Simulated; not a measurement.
# C3H9Ga: relaxing the atoms and nudged elastic band

Aim: for C3H9Ga, 3 runs in a chain (relaxing the atoms and nudged elastic band).

Computed with an electronic-structure code (DFT PBE0, Gaussian basis def2-SVP, unless a step's input says otherwise).

## 1. The starting structure

Bond lengths: Ga1–C2 1.977 Å, C2–H3 1.094 Å, C2–H4 1.094 Å, C2–H5 1.090 Å, Ga1–C6 1.977 Å, C6–H7 1.094 Å, C6–H8 1.094 Å, C6–H9 1.090 Å, Ga1–C10 1.977 Å, C10–H11 1.093 Å, C10–H12 1.094 Å, C10–H13 1.090 Å. Angles (14 of 21 angles, heavy atoms first): C2–Ga1–C6 120.0°, C2–Ga1–C10 120.0°, C6–Ga1–C10 120.0°, Ga1–C2–H3 110.1°, Ga1–C2–H4 110.2°, Ga1–C2–H5 113.0°, Ga1–C6–H7 110.1°, Ga1–C6–H8 110.3°, Ga1–C6–H9 112.9°, Ga1–C10–H11 110.3°, Ga1–C10–H12 110.1°, Ga1–C10–H13 112.9°, H3–C2–H4 106.6°, H3–C2–H5 108.3°.

Structure file:

```xyz
13

Ga    0.0000    0.0000    0.0000
C     1.9770    0.0128   -0.0018
H     2.3577   -0.5034    0.8840
H     2.3582   -0.5338   -0.8688
H     2.3957    1.0195   -0.0184
C    -0.9996    1.7057    0.0029
H    -0.7437    2.2902    0.8912
H    -0.7160    2.3124   -0.8616
H    -2.0807    1.5650   -0.0150
C    -0.9772   -1.7186   -0.0008
H    -1.6556   -1.7702    0.8552
H    -1.5996   -1.7959   -0.8968
H    -0.3150   -2.5843    0.0314
```

## 2. Relaxing the atoms: C3H9Ga

Contents of input.yaml:

```yaml
relax:
  f_tol: 0.001
  max_steps: 200
crystal:
  periodic: [false, false, false]
  atoms:
    - { symbol: Ga, position_ang: [0.0, 0.0, 0.0] }
    - { symbol: C, position_ang: [1.976985, 0.012843, -0.001813] }
    - { symbol: H, position_ang: [2.357655, -0.503393, 0.884027] }
    - { symbol: H, position_ang: [2.358194, -0.533778, -0.868815] }
    - { symbol: H, position_ang: [2.395661, 1.019503, -0.018409] }
    - { symbol: C, position_ang: [-0.999569, 1.705703, 0.002852] }
    - { symbol: H, position_ang: [-0.743704, 2.290174, 0.891174] }
    - { symbol: H, position_ang: [-0.716001, 2.312419, -0.861574] }
    - { symbol: H, position_ang: [-2.080678, 1.564953, -0.015025] }
    - { symbol: C, position_ang: [-0.977194, -1.718624, -0.000778] }
    - { symbol: H, position_ang: [-1.655587, -1.770211, 0.855197] }
    - { symbol: H, position_ang: [-1.599617, -1.795894, -0.896835] }
    - { symbol: H, position_ang: [-0.314955, -2.584258, 0.031447] }
basis:
  gaussian: { orbitals: def2-SVP }
hamiltonian:
  xc: pbe0
scf:
  lower_state_search: "off"
```

The run is started by

```console
$ dft run input.yaml --threads 8 --pin off --max-ram 16384MiB --backend cpu --events-out ev --progress --plain --runs-dir out
```

Output:

```text
Warning: RAYON_NUM_THREADS=8 ignored (pool sized by the plan → 8); use --threads N
The last accepted step is kept in <dir> (removed where the run ends without a failure and the disk answers)
Engine: dft, x86_64-unknown-linux-gnu
Functional definition: PBE0
  parameter a = 0.25
  parameter kappa = 0.804
  parameter beta = 0.06672455060314922
  exchange = (1 - a)*pbe_x(kappa = kappa, mu = beta*pi^2/3) + a*exact_x
  correlation = pbe_c(beta = beta)
these checks for a lower state are left out or cut short: stability, starts, cluster_reference, orbital_swaps, neighbouring_geometries, increment
1321 factors; integrals over basis functions are off by at most 3.6e-4 eV
mean field evaluation 1: about -55603.5853 eV, gradient 7.4e1 eV
mean field evaluation 2: about -55600.5465 eV, gradient 8.0e1 eV
mean field evaluation 4: about -55616.0925 eV, gradient 2.3e0 eV
mean field evaluation 8: about -55616.1102 eV, gradient 3.5e-2 eV
mean field evaluation 16: about -55616.1102 eV, gradient 5.9e-6 eV
mean field -55616.11022141 eV, -2043.8543526835 hartree, gradient 5.9e-6 eV, S^2 0.000000; 0 other end points of the search recorded, 0 dependent functions left out
the calculation of the forces begins
reference -55616.11025133 eV, -2043.8543537828 hartree; 29, 29 occupied and 90, 90 virtual orbitals, 1321 factors
relax step   1: F+E_penalty+E_count = -55616.11022141 eV  Δ(F+E_penalty+E_count) = +0.000e0 eV  max|allowed force component| = 3.376e-1 eV/Å  Δτ_max = 0.0000 Å  (13 SCF iters, accepted)
these checks for a lower state are left out or cut short: stability, starts, cluster_reference, orbital_swaps, neighbouring_geometries, increment
1321 factors; integrals over basis functions are off by at most 3.7e-4 eV
mean field -55616.12274970 eV, -2043.8548130895 hartree, gradient 1.8e-6 eV, S^2 0.000000; 0 other end points of the search recorded, 0 dependent functions left out
the calculation of the forces begins
reference -55616.12277957 eV, -2043.8548141873 hartree; 29, 29 occupied and 90, 90 virtual orbitals, 1321 factors
relax step   2: F+E_penalty+E_count = -55616.12274970 eV  Δ(F+E_penalty+E_count) = -1.253e-2 eV  max|allowed force component| = 1.097e-1 eV/Å  Δτ_max = 0.0084 Å  (18 SCF iters, accepted)
these checks for a lower state are left out or cut short: stability, starts, cluster_reference, orbital_swaps, neighbouring_geometries, increment
1321 factors; integrals over basis functions are off by at most 3.8e-4 eV
mean field -55616.12374404 eV, -2043.8548496309 hartree, gradient 1.3e-6 eV, S^2 0.000000; 0 other end points of the search recorded, 0 dependent functions left out
the calculation of the forces begins
reference -55616.12377390 eV, -2043.8548507282 hartree; 29, 29 occupied and 90, 90 virtual orbitals, 1321 factors
relax step   3: F+E_penalty+E_count = -55616.12374404 eV  Δ(F+E_penalty+E_count) = -9.943e-4 eV  max|allowed force component| = 1.341e-2 eV/Å  Δτ_max = 0.0038 Å  (13 SCF iters, accepted)
these checks for a lower state are left out or cut short: stability, starts, cluster_reference, orbital_swaps, neighbouring_geometries, increment
1321 factors; integrals over basis functions are off by at most 3.8e-4 eV
mean field evaluation 32: about -55616.1238 eV, gradient 3.0e-6 eV
mean field -55616.12375355 eV, -2043.8548499805 hartree, gradient 9.0e-6 eV, S^2 0.000000; 0 other end points of the search recorded, 0 dependent functions left out
the calculation of the forces begins
reference -55616.12378341 eV, -2043.8548510777 hartree; 29, 29 occupied and 90, 90 virtual orbitals, 1321 factors
relax step   4: F+E_penalty+E_count = -55616.12375355 eV  Δ(F+E_penalty+E_count) = -9.512e-6 eV  max|allowed force component| = 3.718e-3 eV/Å  Δτ_max = 0.0003 Å  (9 SCF iters, accepted)
these checks for a lower state are left out or cut short: stability, starts, cluster_reference, orbital_swaps, neighbouring_geometries, increment
1321 factors; integrals over basis functions are off by at most 3.8e-4 eV
mean field -55616.12375479 eV, -2043.8548500258 hartree, gradient 5.3e-6 eV, S^2 0.000000; 0 other end points of the search recorded, 0 dependent functions left out
the calculation of the forces begins
reference -55616.12378464 eV, -2043.8548511230 hartree; 29, 29 occupied and 90, 90 virtual orbitals, 1321 factors
relax step   5: F+E_penalty+E_count = -55616.12375479 eV  Δ(F+E_penalty+E_count) = -1.234e-6 eV  max|allowed force component| = 3.565e-4 eV/Å  Δτ_max = 0.0003 Å  (9 SCF iters, accepted)
Total energy: -55616.12378464 eV, -2043.8548511230 hartree
Atom 0 at     0.000059     0.000009    -0.000014 Å, force     0.000034     0.000003     0.000193 eV/Å
Atom 1 at     1.976740     0.014577    -0.001600 Å, force     0.000356     0.000104     0.000130 eV/Å
Atom 2 at     2.361018    -0.507976     0.890574 Å, force     0.000011     0.000003    -0.000156 eV/Å
Atom 3 at     2.362043    -0.537431    -0.875233 Å, force     0.000088     0.000053     0.000048 eV/Å
Atom 4 at     2.403810     1.028030    -0.017543 Å, force     0.000041    -0.000149    -0.000013 eV/Å
Atom 5 at    -1.000959     1.704550     0.002492 Å, force    -0.000289     0.000228    -0.000005 eV/Å
Atom 6 at    -0.741437     2.295536     0.897001 Å, force    -0.000004    -0.000022    -0.000150 eV/Å
Atom 7 at    -0.714800     2.317280    -0.868726 Å, force    -0.000087     0.000025     0.000054 eV/Å
Atom 8 at    -2.092147     1.567632    -0.014625 Å, force     0.000085     0.000138    -0.000011 eV/Å
Atom 9 at    -0.975554    -1.719203    -0.000665 Å, force    -0.000081    -0.000329    -0.000187 eV/Å
Atom 10 at    -1.660525    -1.771609     0.862054 Å, force     0.000050    -0.000043    -0.000049 eV/Å
Atom 11 at    -1.605421    -1.796418    -0.902991 Å, force    -0.000061    -0.000072     0.000150 eV/Å
Atom 12 at    -0.311638    -2.595541     0.030724 Å, force    -0.000142     0.000059    -0.000004 eV/Å
Dipole moment:     0.000022    -0.000006     0.000020 e Å
Checks for a lower state left out: stability, starts, cluster_reference, orbital_swaps, neighbouring_geometries, increment
```

Run time: 4 s. Hardware: 8 threads of Intel Xeon Platinum 8488C (Sapphire Rapids), shared host; peak memory 0.27 GiB.

The steps of the relaxation:

| step | E - E(step 1) (eV) | largest force component (eV/Å) |
| --- | --- | --- |
| 1 | 0.0000 | 0.3376 |
| 2 | -0.0125 | 0.1097 |
| 3 | -0.0135 | 0.0134 |
| 4 | -0.0135 | 0.0037 |
| 5 | -0.0135 | 0.0004 |

Step 1 is the start.

Before: Bond lengths: Ga1–C2 1.977 Å, C2–H3 1.094 Å, C2–H4 1.094 Å, C2–H5 1.090 Å, Ga1–C6 1.977 Å, C6–H7 1.094 Å, C6–H8 1.094 Å, C6–H9 1.090 Å, Ga1–C10 1.977 Å, C10–H11 1.093 Å, C10–H12 1.094 Å, C10–H13 1.090 Å. Angles (14 of 21 angles, heavy atoms first): C2–Ga1–C6 120.0°, C2–Ga1–C10 120.0°, C6–Ga1–C10 120.0°, Ga1–C2–H3 110.1°, Ga1–C2–H4 110.2°, Ga1–C2–H5 113.0°, Ga1–C6–H7 110.1°, Ga1–C6–H8 110.3°, Ga1–C6–H9 112.9°, Ga1–C10–H11 110.3°, Ga1–C10–H12 110.1°, Ga1–C10–H13 112.9°, H3–C2–H4 106.6°, H3–C2–H5 108.3°.

After: Bond lengths: Ga1–C2 1.977 Å, C2–H3 1.103 Å, C2–H4 1.103 Å, C2–H5 1.100 Å, Ga1–C6 1.977 Å, C6–H7 1.103 Å, C6–H8 1.103 Å, C6–H9 1.100 Å, Ga1–C10 1.977 Å, C10–H11 1.103 Å, C10–H12 1.103 Å, C10–H13 1.100 Å. Angles (14 of 21 angles, heavy atoms first): C2–Ga1–C6 120.0°, C2–Ga1–C10 120.0°, C6–Ga1–C10 120.0°, Ga1–C2–H3 110.1°, Ga1–C2–H4 110.3°, Ga1–C2–H5 113.3°, Ga1–C6–H7 110.1°, Ga1–C6–H8 110.3°, Ga1–C6–H9 113.3°, Ga1–C10–H11 110.3°, Ga1–C10–H12 110.1°, Ga1–C10–H13 113.3°, H3–C2–H4 106.4°, H3–C2–H5 108.2°.

(Part 1 of 3 ends here.)
